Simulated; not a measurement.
# SnGeN2: the cost of one run

Method: DFT PBE, scalar-relativistic, plane waves, PAW.

### 1 The structure to begin with

The structure is orthorhombic, space group Ima2 (No. 46). Conventional cell: a = 5.703 Å, b = 7.804 Å, c = 5.150 Å, α = 90.00°, β = 90.00°, γ = 90.00°. Around Sn (site symmetry m) lie 3 N at 2.28 to 2.30 Å. Ge (site symmetry m) is surrounded by 4 N at 1.84 to 1.92 Å. N (site symmetry m) has 2 Ge at 1.84 to 1.88 Å and 1 Sn at 2.30 Å as nearest neighbours. N (site symmetry 2) has 2 Ge at 1.92 Å and 2 Sn at 2.28 Å as nearest neighbours.

Coordinates:

```
Sn Ge N
1.0
    -2.85161    3.90189    2.57482
     2.85161   -3.90189    2.57482
     2.85161    3.90189   -2.57482
Sn Ge N
2 2 4
Direct
  0.81753 0.44906 0.86847
  0.58059 0.94906 0.13153
  0.38426 0.50228 0.38198
  0.12030 0.00228 0.61802
  0.04086 0.14504 0.39582
  0.74922 0.64504 0.60418
  0.40362 0.90362 0.50000
  0.40362 0.40362 0.00000
```

The start is a polymorph listed in a database, not an invented cell.

### 2 Probe: one point on a coarse mesh

Input file input.yaml:

```yaml
crystal:
  lattice:
    - [-2.85160589, 3.90188909, 2.57481956]
    - [2.85160589, -3.90188909, 2.57481956]
    - [2.85160589, 3.90188909, -2.57481956]
  atoms:
    - { symbol: Sn, position: [0.81752998, 0.44906199, 0.86846799] }
    - { symbol: Sn, position: [0.580594, 0.94906199, 0.13153201] }
    - { symbol: Ge, position: [0.38425801, 0.50228, 0.38197801] }
    - { symbol: Ge, position: [0.12030198, 0.00228, 0.61802199] }
    - { symbol: "N", position: [0.04086201, 0.145039, 0.39582301] }
    - { symbol: "N", position: [0.749216, 0.645039, 0.60417699] }
    - { symbol: "N", position: [0.40362, 0.90362, 0.5] }
    - { symbol: "N", position: [0.40362, 0.40362, 0.0] }
basis:
  ecutwfc: 420
kpoints:
  mp_grid: { grid: [4, 4, 4] }
hamiltonian:
  xc: pbe
scf:
  occupations: { method: gaussian, width: 0.1 }
  lower_state_search: "off"
output:
  forces: true
  stress: true
  eigenvalues: true
```

On the command line:

```
> dft run input.yaml --threads 1 --pin off --max-ram 2560MiB --backend cpu --events-out ev --progress --plain --runs-dir out
```

What time and memory should one allow on 1 thread of Intel Xeon at 2.70GHz, shared host?

About 12 s, with a peak of 0.41 GiB.
